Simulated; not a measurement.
# Si63P (P donor in Si, 64 sites, scaled cell): the cost of one run

Method: DFT PBE, scalar-relativistic, plane waves, PAW.

**1. The system as given**

Symmetry: P-43m, No. 215, cubic system. Conventional cell: a = 10.862 Å, b = 10.862 Å, c = 10.862 Å, α = 90.00°, β = 90.00°, γ = 90.00°. P (site symmetry -43m) has 4 Si at 2.35 Å in its first shell of neighbours. Si (site symmetry m) is surrounded by 4 Si at 2.35 Å. Around Si (site symmetry 3m) lie 1 P at 2.35 Å and 3 Si at 2.35 Å. Si (site symmetry -42m) is surrounded by 4 Si at 2.35 Å. Around Si (site symmetry 3m) lie 4 Si at 2.35 Å. Only part of the 10 independent sites is listed.

Structure file:

```cif
data_structure
_symmetry_space_group_name_H-M 'P 1'
_symmetry_Int_Tables_number 1
_cell_length_a 10.8620
_cell_length_b 10.8620
_cell_length_c 10.8620
_cell_angle_alpha 90.000
_cell_angle_beta 90.000
_cell_angle_gamma 90.000
_cell_volume 1281.53
loop_
_atom_site_label
_atom_site_type_symbol
_atom_site_fract_x
_atom_site_fract_y
_atom_site_fract_z
_atom_site_occupancy
P1 P 0.00000 0.00000 0.00000 1
Si1 Si 0.00000 0.25000 0.25000 1
Si2 Si 0.25000 0.00000 0.25000 1
Si3 Si 0.25000 0.25000 0.00000 1
Si4 Si 0.12500 0.12500 0.12500 1
Si5 Si 0.12500 0.37500 0.37500 1
Si6 Si 0.37500 0.12500 0.37500 1
Si7 Si 0.37500 0.37500 0.12500 1
Si8 Si 0.00000 0.00000 0.50000 1
Si9 Si 0.00000 0.25000 0.75000 1
Si10 Si 0.25000 0.00000 0.75000 1
Si11 Si 0.25000 0.25000 0.50000 1
Si12 Si 0.12500 0.12500 0.62500 1
Si13 Si 0.12500 0.37500 0.87500 1
Si14 Si 0.37500 0.12500 0.87500 1
Si15 Si 0.37500 0.37500 0.62500 1
Si16 Si 0.00000 0.50000 0.00000 1
Si17 Si 0.00000 0.75000 0.25000 1
Si18 Si 0.25000 0.50000 0.25000 1
Si19 Si 0.25000 0.75000 0.00000 1
Si20 Si 0.12500 0.62500 0.12500 1
Si21 Si 0.12500 0.87500 0.37500 1
Si22 Si 0.37500 0.62500 0.37500 1
Si23 Si 0.37500 0.87500 0.12500 1
Si24 Si 0.00000 0.50000 0.50000 1
Si25 Si 0.00000 0.75000 0.75000 1
Si26 Si 0.25000 0.50000 0.75000 1
Si27 Si 0.25000 0.75000 0.50000 1
Si28 Si 0.12500 0.62500 0.62500 1
Si29 Si 0.12500 0.87500 0.87500 1
Si30 Si 0.37500 0.62500 0.87500 1
Si31 Si 0.37500 0.87500 0.62500 1
Si32 Si 0.50000 0.00000 0.00000 1
Si33 Si 0.50000 0.25000 0.25000 1
Si34 Si 0.75000 0.00000 0.25000 1
Si35 Si 0.75000 0.25000 0.00000 1
Si36 Si 0.62500 0.12500 0.12500 1
Si37 Si 0.62500 0.37500 0.37500 1
Si38 Si 0.87500 0.12500 0.37500 1
Si39 Si 0.87500 0.37500 0.12500 1
Si40 Si 0.50000 0.00000 0.50000 1
Si41 Si 0.50000 0.25000 0.75000 1
Si42 Si 0.75000 0.00000 0.75000 1
Si43 Si 0.75000 0.25000 0.50000 1
Si44 Si 0.62500 0.12500 0.62500 1
Si45 Si 0.62500 0.37500 0.87500 1
Si46 Si 0.87500 0.12500 0.87500 1
Si47 Si 0.87500 0.37500 0.62500 1
Si48 Si 0.50000 0.50000 0.00000 1
Si49 Si 0.50000 0.75000 0.25000 1
Si50 Si 0.75000 0.50000 0.25000 1
Si51 Si 0.75000 0.75000 0.00000 1
Si52 Si 0.62500 0.62500 0.12500 1
Si53 Si 0.62500 0.87500 0.37500 1
Si54 Si 0.87500 0.62500 0.37500 1
Si55 Si 0.87500 0.87500 0.12500 1
Si56 Si 0.50000 0.50000 0.50000 1
Si57 Si 0.50000 0.75000 0.75000 1
Si58 Si 0.75000 0.50000 0.75000 1
Si59 Si 0.75000 0.75000 0.50000 1
Si60 Si 0.62500 0.62500 0.62500 1
Si61 Si 0.62500 0.87500 0.87500 1
Si62 Si 0.87500 0.62500 0.87500 1
Si63 Si 0.87500 0.87500 0.62500 1
```

**2. Single point: Si63P defect cell, total moment held at 1 μB**

input.yaml

```yaml
crystal:
  lattice:
    - [10.862, 0.0, 0.0]
    - [0.0, 10.862, 0.0]
    - [0.0, 0.0, 10.862]
  atoms:
    - { symbol: P, position: [0.0, 0.0, 0.0], spin: 1.0 }
    - { symbol: Si, position: [0.0, 0.25, 0.25] }
    - { symbol: Si, position: [0.25, 0.0, 0.25] }
    - { symbol: Si, position: [0.25, 0.25, 0.0] }
    - { symbol: Si, position: [0.125, 0.125, 0.125] }
    - { symbol: Si, position: [0.125, 0.375, 0.375] }
    - { symbol: Si, position: [0.375, 0.125, 0.375] }
    - { symbol: Si, position: [0.375, 0.375, 0.125] }
    - { symbol: Si, position: [0.0, 0.0, 0.5] }
    - { symbol: Si, position: [0.0, 0.25, 0.75] }
    - { symbol: Si, position: [0.25, 0.0, 0.75] }
    - { symbol: Si, position: [0.25, 0.25, 0.5] }
    - { symbol: Si, position: [0.125, 0.125, 0.625] }
    - { symbol: Si, position: [0.125, 0.375, 0.875] }
    - { symbol: Si, position: [0.375, 0.125, 0.875] }
    - { symbol: Si, position: [0.375, 0.375, 0.625] }
    - { symbol: Si, position: [0.0, 0.5, 0.0] }
    - { symbol: Si, position: [0.0, 0.75, 0.25] }
    - { symbol: Si, position: [0.25, 0.5, 0.25] }
    - { symbol: Si, position: [0.25, 0.75, 0.0] }
    - { symbol: Si, position: [0.125, 0.625, 0.125] }
    - { symbol: Si, position: [0.125, 0.875, 0.375] }
    - { symbol: Si, position: [0.375, 0.625, 0.375] }
    - { symbol: Si, position: [0.375, 0.875, 0.125] }
    - { symbol: Si, position: [0.0, 0.5, 0.5] }
    - { symbol: Si, position: [0.0, 0.75, 0.75] }
    - { symbol: Si, position: [0.25, 0.5, 0.75] }
    - { symbol: Si, position: [0.25, 0.75, 0.5] }
    - { symbol: Si, position: [0.125, 0.625, 0.625] }
    - { symbol: Si, position: [0.125, 0.875, 0.875] }
    - { symbol: Si, position: [0.375, 0.625, 0.875] }
    - { symbol: Si, position: [0.375, 0.875, 0.625] }
    - { symbol: Si, position: [0.5, 0.0, 0.0] }
    - { symbol: Si, position: [0.5, 0.25, 0.25] }
    - { symbol: Si, position: [0.75, 0.0, 0.25] }
    - { symbol: Si, position: [0.75, 0.25, 0.0] }
    - { symbol: Si, position: [0.625, 0.125, 0.125] }
    - { symbol: Si, position: [0.625, 0.375, 0.375] }
    - { symbol: Si, position: [0.875, 0.125, 0.375] }
    - { symbol: Si, position: [0.875, 0.375, 0.125] }
    - { symbol: Si, position: [0.5, 0.0, 0.5] }
    - { symbol: Si, position: [0.5, 0.25, 0.75] }
    - { symbol: Si, position: [0.75, 0.0, 0.75] }
    - { symbol: Si, position: [0.75, 0.25, 0.5] }
    - { symbol: Si, position: [0.625, 0.125, 0.625] }
    - { symbol: Si, position: [0.625, 0.375, 0.875] }
    - { symbol: Si, position: [0.875, 0.125, 0.875] }
    - { symbol: Si, position: [0.875, 0.375, 0.625] }
    - { symbol: Si, position: [0.5, 0.5, 0.0] }
    - { symbol: Si, position: [0.5, 0.75, 0.25] }
    - { symbol: Si, position: [0.75, 0.5, 0.25] }
    - { symbol: Si, position: [0.75, 0.75, 0.0] }
    - { symbol: Si, position: [0.625, 0.625, 0.125] }
    - { symbol: Si, position: [0.625, 0.875, 0.375] }
    - { symbol: Si, position: [0.875, 0.625, 0.375] }
    - { symbol: Si, position: [0.875, 0.875, 0.125] }
    - { symbol: Si, position: [0.5, 0.5, 0.5] }
    - { symbol: Si, position: [0.5, 0.75, 0.75] }
    - { symbol: Si, position: [0.75, 0.5, 0.75] }
    - { symbol: Si, position: [0.75, 0.75, 0.5] }
    - { symbol: Si, position: [0.625, 0.625, 0.625] }
    - { symbol: Si, position: [0.625, 0.875, 0.875] }
    - { symbol: Si, position: [0.875, 0.625, 0.875] }
    - { symbol: Si, position: [0.875, 0.875, 0.625] }
magnetization:
  spin_polarized: true
  initial_magnetization: 1
  spin_locking: { lock_magnetization: hard }
scf:
  occupations: { method: fixed }
output:
  forces: true
  stress: false
  eigenvalues: true
  efg: {}
kpoints:
  mp_grid: { grid: [1, 1, 1] }
hamiltonian:
  xc: pbe
```

Launch:

```console
$ dft run input.yaml --threads 8 --pin off --max-ram 24576MiB --backend cpu --events-out ev --progress --plain --runs-dir out
```

What time and memory should one allow on 8 threads of AMD EPYC 9R45 (Zen 5), shared host?

About 4.2 s, with a peak of 1.8 GiB.
